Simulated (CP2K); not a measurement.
# BSiH4SF (SMILES FB([SiH3])S): PM6

What is the energy change on altering one bond length of BSiH4SF at PM6? 

The calculation is run with CP2K 2026.2.

3 further runs of the same task are left out: 2 that didn't finish, 1 set aside as unsound or not needed.

## (1) The system as given

BSiH4SF: 8 atoms, total charge 0, spin state singlet. As SMILES, `FB([SiH3])S`. The coordinates come from a GFN2-xTB relaxation. This is one conformer, not always the lowest.

Bond lengths: F1–B2 1.330 Å, B2–Si3 1.983 Å, B2–S4 1.795 Å, Si3–H5 1.465 Å, Si3–H6 1.467 Å, Si3–H7 1.467 Å, S4–H8 1.332 Å. Angles: F1–B2–Si3 121.4°, F1–B2–S4 115.2°, Si3–B2–S4 123.4°, B2–Si3–H5 112.4°, B2–Si3–H6 111.7°, B2–Si3–H7 111.5°, B2–S4–H8 97.4°, H5–Si3–H6 107.2°, H5–Si3–H7 107.1°, H6–Si3–H7 106.7°.

## (2) Energy and forces at PM6

Contents of run.inp:

```
&force_eval
  method Quickstep
  &dft
    charge 0
    multiplicity 1
    &qs
      method PM6
      eps_default 1.0E-10
      &se
        &coulomb
          cutoff [angstrom] 50
          rc_range [angstrom] 0
        &end coulomb
        &exchange
          cutoff [angstrom] 50
          rc_range [angstrom] 0
        &end exchange
      &end se
    &end qs
    &poisson
      periodic NONE
      poisson_solver ANALYTIC
    &end poisson
    &scf
      scf_guess ATOMIC
      eps_scf 1.0E-06
      max_scf 30
      &ot ON
        minimizer CG
        preconditioner FULL_ALL
      &end ot
      &outer_scf
        eps_scf 1.0E-06
        max_scf 8
      &end outer_scf
    &end scf
    &print
      &moments
        periodic F
        reference COM
        max_moment 1
      &end moments
      &mo_cubes
        nlumo 5
        nhomo -1
        write_cube F
      &end mo_cubes
      &hirshfeld OFF
      &end hirshfeld
    &end print
  &end dft
  &subsys
    &cell
      abc [angstrom] 15.4 16.9 15.3
      periodic NONE
    &end cell
    &coord
      F     -0.377490    -0.889140     1.647020
      B     -0.285400    -0.567370     0.359740
      Si     0.585060     1.115600    -0.224280
      S     -0.994950    -1.758850    -0.779780
      H      0.588270     1.264580    -1.681670
      H     -0.088620     2.295070     0.331070
      H      1.982390     1.179880     0.218880
      H     -1.409250    -2.639780     0.129010
    &end coord
    &topology
      &center_coordinates
      &end center_coordinates
    &end topology
  &end subsys
  &print
    &forces ON
    &end forces
  &end print
&end force_eval

&global
  project_name run
  run_type ENERGY_FORCE
  print_level MEDIUM
&end global
```

The run is started by

```bash
$ OMP_NUM_THREADS=1 cp2k.psmp -i run.inp > run.out 2>&1
```

What it wrote:

```text
CP2K| version string:                                       CP2K version 2026.2
[...]
 GLOBAL| Method name                                                        CP2K
[...]
 GLOBAL| Run type                                                   ENERGY_FORCE
[...]
                             - Atoms:                                          8
[...]
                             - Spherical basis functions:                     30
[...]
 Number of electrons:                                                         24
[...]
     1 OT CG       0.15E+00    0.0     0.26130204       -27.2582645954 -2.73E+01
[...]
     5 OT CG       0.45E+00    0.0     0.00000058       -30.4636395601 -1.95E-10
  *** SCF run converged in     5 steps ***
  Core-core repulsion energy [eV]:                           1137.46843327472970
  Core Hamiltonian energy [eV]:                             -1320.41240730481718
  Two-electron integral energy [eV]:                        -1292.02763141766400
  Electronic energy [eV]:                                   -1966.42622301364918
  Total energy [eV]:                                         -828.95778973891936
  Atomic reference energy [eV]:                               826.17408004300103
  Heat of formation [kcal/mol]:                               -64.19387567891519
[...]
 SE_DIPOLE| Moment [Debye]         -0.18950216      -0.38214178       0.18748859
 SE_DIPOLE| Derivative [a.u.]       0.00000000       0.00000000       0.00000000
 *** WARNING in qs_scf_post_se.F:140 :: Printing of MO cube files not ***
 *** implemented for Semi-Empirical method.                           ***
 ENERGY| Total FORCE_EVAL ( QS ) energy [hartree]            -30.463639560178613
 FORCES| Atomic forces [hartree/bohr]
 FORCES|   Atom     x               y               z               |f|
 FORCES|      1 -1.81336818E-03 -3.80182818E-03  4.11405029E-03   5.88792081E-03
 FORCES|      2 -7.27630699E-03 -1.37109449E-02  1.76104297E-03   1.56216492E-02
 FORCES|      3  1.12580596E-02  2.19518714E-02 -1.04912563E-02   2.68084879E-02
 FORCES|      4  5.57846133E-03  1.03118749E-02  9.57471213E-04   1.17631095E-02
 FORCES|      5 -1.69590749E-03 -2.21594102E-03 -8.04359189E-03   8.51386324E-03
 FORCES|      6 -6.35982659E-03  3.20250174E-03  4.54717392E-03   8.44868051E-03
 FORCES|      7  6.57190708E-03 -3.68195000E-03  3.91028198E-03   8.48746273E-03
 FORCES|      8 -6.26301879E-03 -1.20555840E-02  3.24482781E-03   1.39675129E-02
 FORCES| Sum    -1.17961196E-16  6.10622664E-16 -5.77662918E-16
 FORCES| Total atomic force                                       8.48804646E-16
[...]
```

Run time: 0.99 s. Hardware: 1 thread of Arm Neoverse N1, shared host; peak memory 0.14 GiB.

## (3) The distorted shape

Contents of molecule.inp:

```
&GLOBAL
    PROJECT_NAME molecule
    RUN_TYPE ENERGY_FORCE
    PRINT_LEVEL MEDIUM
&END GLOBAL
&FORCE_EVAL
    METHOD Quickstep
    &DFT
        CHARGE 0
        MULTIPLICITY 1
        &QS
            METHOD PM6
            EPS_DEFAULT 1.0E-10
            &SE
                &COULOMB
                    CUTOFF [angstrom] 50
                    RC_RANGE [angstrom] 0
                &END COULOMB
                &EXCHANGE
                    CUTOFF [angstrom] 50
                    RC_RANGE [angstrom] 0
                &END EXCHANGE
            &END SE
        &END QS
        &POISSON
            PERIODIC NONE
            POISSON_SOLVER ANALYTIC
        &END POISSON
        &SCF
            SCF_GUESS ATOMIC
            EPS_SCF 1.0E-06
            MAX_SCF 30
            &OT ON
                MINIMIZER CG
                PRECONDITIONER FULL_ALL
            &END OT
            &OUTER_SCF
                EPS_SCF 1.0E-06
                MAX_SCF 8
            &END OUTER_SCF
        &END SCF
        &PRINT
            &MOMENTS
                PERIODIC F
                REFERENCE COM
                MAX_MOMENT 1
            &END MOMENTS
            &MO_CUBES
                NLUMO 5
                NHOMO -1
                WRITE_CUBE F
            &END MO_CUBES
            &HIRSHFELD OFF
            &END HIRSHFELD
        &END PRINT
    &END DFT
    &SUBSYS
        &CELL
            ABC [angstrom] 15.7 16.9 15.3
            PERIODIC NONE
        &END CELL
        &COORD
            F     -0.656961    -0.901996     1.558386
            B     -0.564871    -0.580226     0.271106
            Si     0.305589     1.102744    -0.312914
            S     -1.274421    -1.771706    -0.868414
            H      0.308799     1.251724    -1.770304
            H     -0.368091     2.282214     0.242436
            H      1.982390     1.179880     0.218880
            H     -1.688721    -2.652636     0.040376
        &END COORD
        &TOPOLOGY
            &CENTER_COORDINATES
            &END CENTER_COORDINATES
        &END TOPOLOGY
    &END SUBSYS
    &PRINT
        &FORCES ON
        &END FORCES
    &END PRINT
&END FORCE_EVAL
```

The run is started by

```bash
$ OMP_NUM_THREADS=1 cp2k.psmp molecule.inp > molecule.out
```

What it wrote:

```text
CP2K| version string:                                       CP2K version 2026.2
[...]
 GLOBAL| Method name                                                        CP2K
[...]
 GLOBAL| Run type                                                   ENERGY_FORCE
[...]
                             - Atoms:                                          8
[...]
                             - Spherical basis functions:                     30
[...]
 Number of electrons:                                                         24
[...]
     1 OT CG       0.15E+00    0.0     0.26200553       -27.2843934473 -2.73E+01
[...]
     5 OT CG       0.45E+00    0.0     0.00000088       -30.4462277537 -2.98E-10
  *** SCF run converged in     5 steps ***
  Core-core repulsion energy [eV]:                           1130.13315714894111
  Core Hamiltonian energy [eV]:                             -1318.76676719589841
  Two-electron integral energy [eV]:                        -1279.70076068721914
  Electronic energy [eV]:                                   -1958.61714753950787
  Total energy [eV]:                                         -828.48399039056676
  Atomic reference energy [eV]:                               826.17408004300103
  Heat of formation [kcal/mol]:                               -53.26780227783803
[...]
 SE_DIPOLE| Moment [Debye]         -0.23438957      -0.32529208       0.16186509
 SE_DIPOLE| Derivative [a.u.]       0.00000000       0.00000000       0.00000000
 *** WARNING in qs_scf_post_se.F:140 :: Printing of MO cube files not ***
 *** implemented for Semi-Empirical method.                           ***
 ENERGY| Total FORCE_EVAL ( QS ) energy [hartree]            -30.446227753793480
 FORCES| Atomic forces [hartree/bohr]
 FORCES|   Atom     x               y               z               |f|
 FORCES|      1 -1.66747898E-03 -3.37974119E-03  3.72912161E-03   5.30183785E-03
 FORCES|      2 -6.92828865E-03 -1.44048927E-02  2.25308606E-03   1.61424445E-02
 FORCES|      3  7.34617492E-02  2.29246525E-02  1.01623528E-02   7.76237187E-02
 FORCES|      4  5.83610606E-03  1.07944632E-02  7.66718214E-04   1.22950570E-02
 FORCES|      5 -4.16627184E-04 -2.17927425E-03 -8.35501416E-03   8.64459809E-03
 FORCES|      6 -5.35193670E-03  3.81657757E-03  5.31258717E-03   8.45180887E-03
 FORCES|      7 -5.87354277E-02 -5.61243288E-03 -1.72941986E-02   6.14852760E-02
 FORCES|      8 -6.19809612E-03 -1.19593522E-02  3.42534692E-03   1.38987591E-02
 FORCES| Sum    -2.35922393E-16 -1.94289029E-16 -2.70616862E-16
 FORCES| Total atomic force                                       4.08216962E-16
[...]
```

Run time: 1.1 s. Hardware: 1 thread of Arm Neoverse N1, shared host; peak memory 0.14 GiB.

## (4) Outcome

Level: PM6.

| quantity | value |
| --- | --- |
| first shape: total energy | -30.46364 Eh |
| first shape: dipole moment | 0.47 D |
| first shape: heat of formation at this unrelaxed shape | -64.2 kcal/mol |
| first shape: largest force on an atom | 1.379 eV/Å |
| distorted shape: total energy | -30.44623 Eh |
| distorted shape: dipole moment | 0.43 D |
| distorted shape: heat of formation at this unrelaxed shape | -53.3 kcal/mol |
| distorted shape: largest force on an atom | 3.992 eV/Å |
| energy change with the Si3–H7 bond stretched from 1.467 to 1.761 Å | 0.474 eV |

With the Si3–H7 bond stretched from 1.467 to 1.761 Å the energy rises by 0.47 eV (45.7 kJ/mol). The first shape isn't relaxed at this level, so the change isn't measured from a minimum. The largest force (first shape) is 1.38 eV/Å: the shape isn't a stationary point for this species at this level.
